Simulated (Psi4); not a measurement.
# OMP2/6-31G(d) (density fitting for correlation, spherical functions) run of CH3BFNO (SMILES NC1(F)BO1)

Aim: the energy change on altering one bond length of CH3BFNO at OMP2/6-31G* (density fitting for correlation, spherical functions), from 2 runs. 

The results are computed with Psi4 1.11.

4 further runs of the same task are left out: 3 that didn't finish, 1 set aside as unsound or not needed.

## 1. The structure to begin with

CH3BFNO: 8 atoms, total charge 0, spin state singlet. SMILES: `NC1(F)BO1`. The coordinates come from a PBE0-D4/def2-TZVP relaxation. This is one conformer, not always the lowest.

Bond lengths: N1–C2 1.387 Å, C2–F3 1.372 Å, C2–B4 1.510 Å, C2–O5 1.462 Å, B4–O5 1.335 Å, N1–H6 1.009 Å, N1–H7 1.013 Å, B4–H8 1.182 Å. Some angles: N1–C2–F3 113.8°, N1–C2–B4 127.1°, N1–C2–O5 115.3°, F3–C2–B4 118.6°, F3–C2–O5 108.3°, B4–C2–O5 53.3°, C2–B4–O5 61.5°, C2–O5–B4 65.2°, C2–N1–H6 112.2°, C2–N1–H7 112.6°.

## 2. The energy at OMP2/6-31G(d) (density fitting for correlation, spherical functions)

File ch3bfno.json:

```json
{
 "schema_name": "qcschema_input",
 "schema_version": 1,
 "molecule": {
  "schema_name": "qcschema_molecule",
  "schema_version": 2,
  "symbols": ["N", "C", "F", "B", "O", "H", "H", "H"],
  "geometry": [-0.81447196, 2.17016148, 0.34884344, 0.10223418, -0.11565124, -0.54726469, 0.23073556, -0.25076666, -3.13373283, 0.63797154, -2.47024999, 0.97339793, 2.54527212, -0.89384046, 0.48244708, -2.72026076, 2.21116854, 0.3994881, -0.14229638, 3.66909224, -0.63532592, 0.33485947, -4.42781728, 2.00670017],
  "molecular_charge": 0,
  "molecular_multiplicity": 1,
  "fix_symmetry": "c1",
  "fix_com": true,
  "fix_orientation": true
 },
 "driver": "energy",
 "model": {
  "method": "omp2",
  "basis": "6-31G*"
 },
 "keywords": {
  "puream": true,
  "e_convergence": 1e-09,
  "d_convergence": 1e-08,
  "scf_type": "pk",
  "num_frozen_docc": 5
 }
}
```

Run with:

```
$ psi4 --qcschema ch3bfno.json -n 1 --memory 2200MB
```

stdout:

```text
[...]
  Running in c1 symmetry.
[...]
  Nuclear repulsion =  167.411286307521351
[...]
  Multiplicity = 1
[...]
  Nalpha       = 19
  Nbeta        = 19
[...]
    Number of basis functions: 76
[...]
   @RHF iter   1:  -292.91740678588292   -6.72577e-01   6.41923e-03 ADIIS/DIIS
[...]
   @RHF iter  13:  -293.02462849064943   -1.59162e-12   4.26565e-09 DIIS
[...]
    Orbital Energies [Eh]
    ---------------------
    Doubly Occupied:
       1A    -26.288258     2A    -20.597195     3A    -15.570719
       4A    -11.386028     5A     -7.648267     6A     -1.609469
       7A     -1.416795     8A     -1.211389     9A     -0.873629
      10A     -0.765557    11A     -0.729826    12A     -0.706756
      13A     -0.671144    14A     -0.644707    15A     -0.618206
      16A     -0.557928    17A     -0.528960    18A     -0.444602
      19A     -0.422308
[...]
  @RHF Final Energy:  -293.02462849064943
   => Energetics <=
    Nuclear Repulsion Energy =            167.4112863075213511
    One-Electron Energy =                -735.4883456038691065
    Two-Electron Energy =                 275.0524308056983500
    Total Energy =                       -293.0246284906494338
[...]
 Multipole Moments:
 ------------------------------------------------------------------------------------
     Multipole            Electronic (a.u.)      Nuclear  (a.u.)        Total (a.u.)
 ------------------------------------------------------------------------------------
 L = 1.  Multiply by 2.5417464519 to convert [e a0] to [Debye]
 Dipole X            :        -18.9345442           18.0130584           -0.9214858
 Dipole Y            :          5.8654095           -5.8092072            0.0562024
 Dipole Z            :         18.7581552          -18.5478509            0.2103043
 Magnitude           :                                                    0.9468488
[...]
	Warning: cc_lambda option is changed to TRUE
	For this residual convergence, default PCG convergence is:     1.00e-07
[...]
	DF-MP2 Total Energy (a.u.)         :  -293.73170191528015
[...]
	DF-MP2 Total Energy (a.u.)         :  -293.74301841706489
[...]
	DF-OMP2 Total Energy (a.u.)        :  -293.74301841705551
[...]
```

The result, in JSON:

```text
{
 "driver": "energy",
 "model": {
  "method": "omp2",
  "basis": "6-31G*"
 },
 "success": true,
 "return_result": -293.7430184170555,
 "properties": {
  "calcinfo_nbasis": 76,
  "calcinfo_nmo": 76,
  "calcinfo_nalpha": 19,
  "calcinfo_nbeta": 19,
  "calcinfo_natom": 8,
  "nuclear_repulsion_energy": 167.41128630752135,
  "return_energy": -293.7430184170555,
  "scf_one_electron_energy": -735.4883456038691,
  "scf_two_electron_energy": 275.05243080569835,
  "scf_dipole_moment": [-0.9214857623198007, 0.05620238118235843, 0.21030430495086705],
  "scf_total_energy": -293.02462849064943,
  "scf_iterations": 13,
  "mp2_singles_energy": 0.0,
  "mp2_doubles_energy": -0.7070734246307362,
  "mp2_correlation_energy": -0.7070734246307211,
  "mp2_total_energy": -293.73170191528015
 }
}
```

Run time: 25 s. Hardware: 1 thread of AMD EPYC 7R43 (Zen 3), shared host; peak memory 0.25 GiB.

## 3. The distorted shape at the same level

File ch3bfno.xyz:

```xyz
8
CH3BFNO
N     -0.503778     1.329872     0.255742
C      0.054100    -0.061200    -0.289600
F      0.122100    -0.132700    -1.658300
B      0.337600    -1.307200     0.515100
O      1.346900    -0.473000     0.255300
H     -1.512278     1.351572     0.282542
H     -0.148078     2.123072    -0.265058
H      0.177200    -2.343100     1.061900
```

File calc.py:

```python
import psi4

psi4.set_memory(2200000000)
psi4.set_num_threads(1)
psi4.set_output_file('ch3bfno.out', False)

with open('ch3bfno.xyz') as f:
    atoms = ''.join(f.readlines()[2:])
m = psi4.geometry('0 1\n' + atoms + 'symmetry c1\nno_reorient\nno_com')

options = {'reference': 'rhf', 'puream': True, 'e_convergence': 1e-09, 'd_convergence': 1e-08, 'scf_type': 'pk', 'num_frozen_docc': 5}
psi4.set_options(options)

energy_value = psi4.energy('omp2/6-31G*', molecule=m)
print(f'omp2/6-31G* energy: {energy_value:.10f} Eh')
```

Run with:

```
$ python calc.py
```

ch3bfno.out:

```text
[...]
  Running in c1 symmetry.
[...]
  Nuclear repulsion =  162.172174828222012
[...]
  Multiplicity = 1
[...]
  Nalpha       = 19
  Nbeta        = 19
[...]
    Number of basis functions: 76
[...]
   @RHF iter   1:  -292.88376828584478   -9.97298e-01   6.64669e-03 ADIIS/DIIS
[...]
   @RHF iter  13:  -292.99993115661835   -2.84217e-12   5.77217e-09 DIIS
[...]
    Orbital Energies [Eh]
    ---------------------
    Doubly Occupied:
       1A    -26.299895     2A    -20.609870     3A    -15.576656
       4A    -11.405776     5A     -7.657103     6A     -1.615455
       7A     -1.423794     8A     -1.154381     9A     -0.879206
      10A     -0.760086    11A     -0.710648    12A     -0.705052
      13A     -0.664088    14A     -0.650365    15A     -0.613841
      16A     -0.556733    17A     -0.525295    18A     -0.441775
      19A     -0.424378
[...]
  @RHF Final Energy:  -292.99993115661835
   => Energetics <=
    Nuclear Repulsion Energy =            162.1721748282220119
    One-Electron Energy =                -724.9954156862422678
    Two-Electron Energy =                 269.8233097014018540
    Total Energy =                       -292.9999311566183451
[...]
 Multipole Moments:
 ------------------------------------------------------------------------------------
     Multipole            Electronic (a.u.)      Nuclear  (a.u.)        Total (a.u.)
 ------------------------------------------------------------------------------------
 L = 1.  Multiply by 2.5417464519 to convert [e a0] to [Debye]
 Dipole X            :        -17.6110895           16.7752840           -0.8358055
 Dipole Y            :          2.6264277           -2.7228157           -0.0963880
 Dipole Z            :         17.5004415          -17.3379008            0.1625406
 Magnitude           :                                                    0.8569020
[...]
	Warning: cc_lambda option is changed to TRUE
	For this residual convergence, default PCG convergence is:     1.00e-07
[...]
	DF-MP2 Total Energy (a.u.)         :  -293.71141061972429
[...]
	DF-MP2 Total Energy (a.u.)         :  -293.72326759706226
[...]
	DF-OMP2 Total Energy (a.u.)        :  -293.72326759706607
[...]
```

On the terminal:

```text
omp2/6-31G* energy: -293.7232675971 Eh
```

Run time: 24 s. Hardware: 1 thread of AMD EPYC 7R43 (Zen 3), shared host; peak memory 0.25 GiB.

## 4. Outcome

Level: OMP2/6-31G* (density fitting for correlation, spherical functions), 5 core orbitals frozen.

```
                                                         quantity          value
                                        first shape: total energy  -293.74302 Eh
                 first shape: HOMO energy (Hartree–Fock orbitals)      -11.49 eV
                 first shape: LUMO energy (Hartree–Fock orbitals)        3.64 eV
               first shape: HOMO–LUMO gap (Hartree–Fock orbitals)       15.13 eV
         first shape: correlation energy (5 core orbitals frozen)     -718.4 mEh
                                    distorted shape: total energy  -293.72327 Eh
             distorted shape: HOMO energy (Hartree–Fock orbitals)      -11.55 eV
             distorted shape: LUMO energy (Hartree–Fock orbitals)        3.47 eV
           distorted shape: HOMO–LUMO gap (Hartree–Fock orbitals)       15.02 eV
     distorted shape: correlation energy (5 core orbitals frozen)     -723.3 mEh
energy change with the N1–C2 bond stretched from 1.387 to 1.595 Å       0.537 eV
```

What this shows: With the N1–C2 bond stretched from 1.387 to 1.595 Å the energy rises by 0.54 eV (12.4 kcal/mol). The first shape isn't relaxed at this level, so the change isn't measured from a minimum.
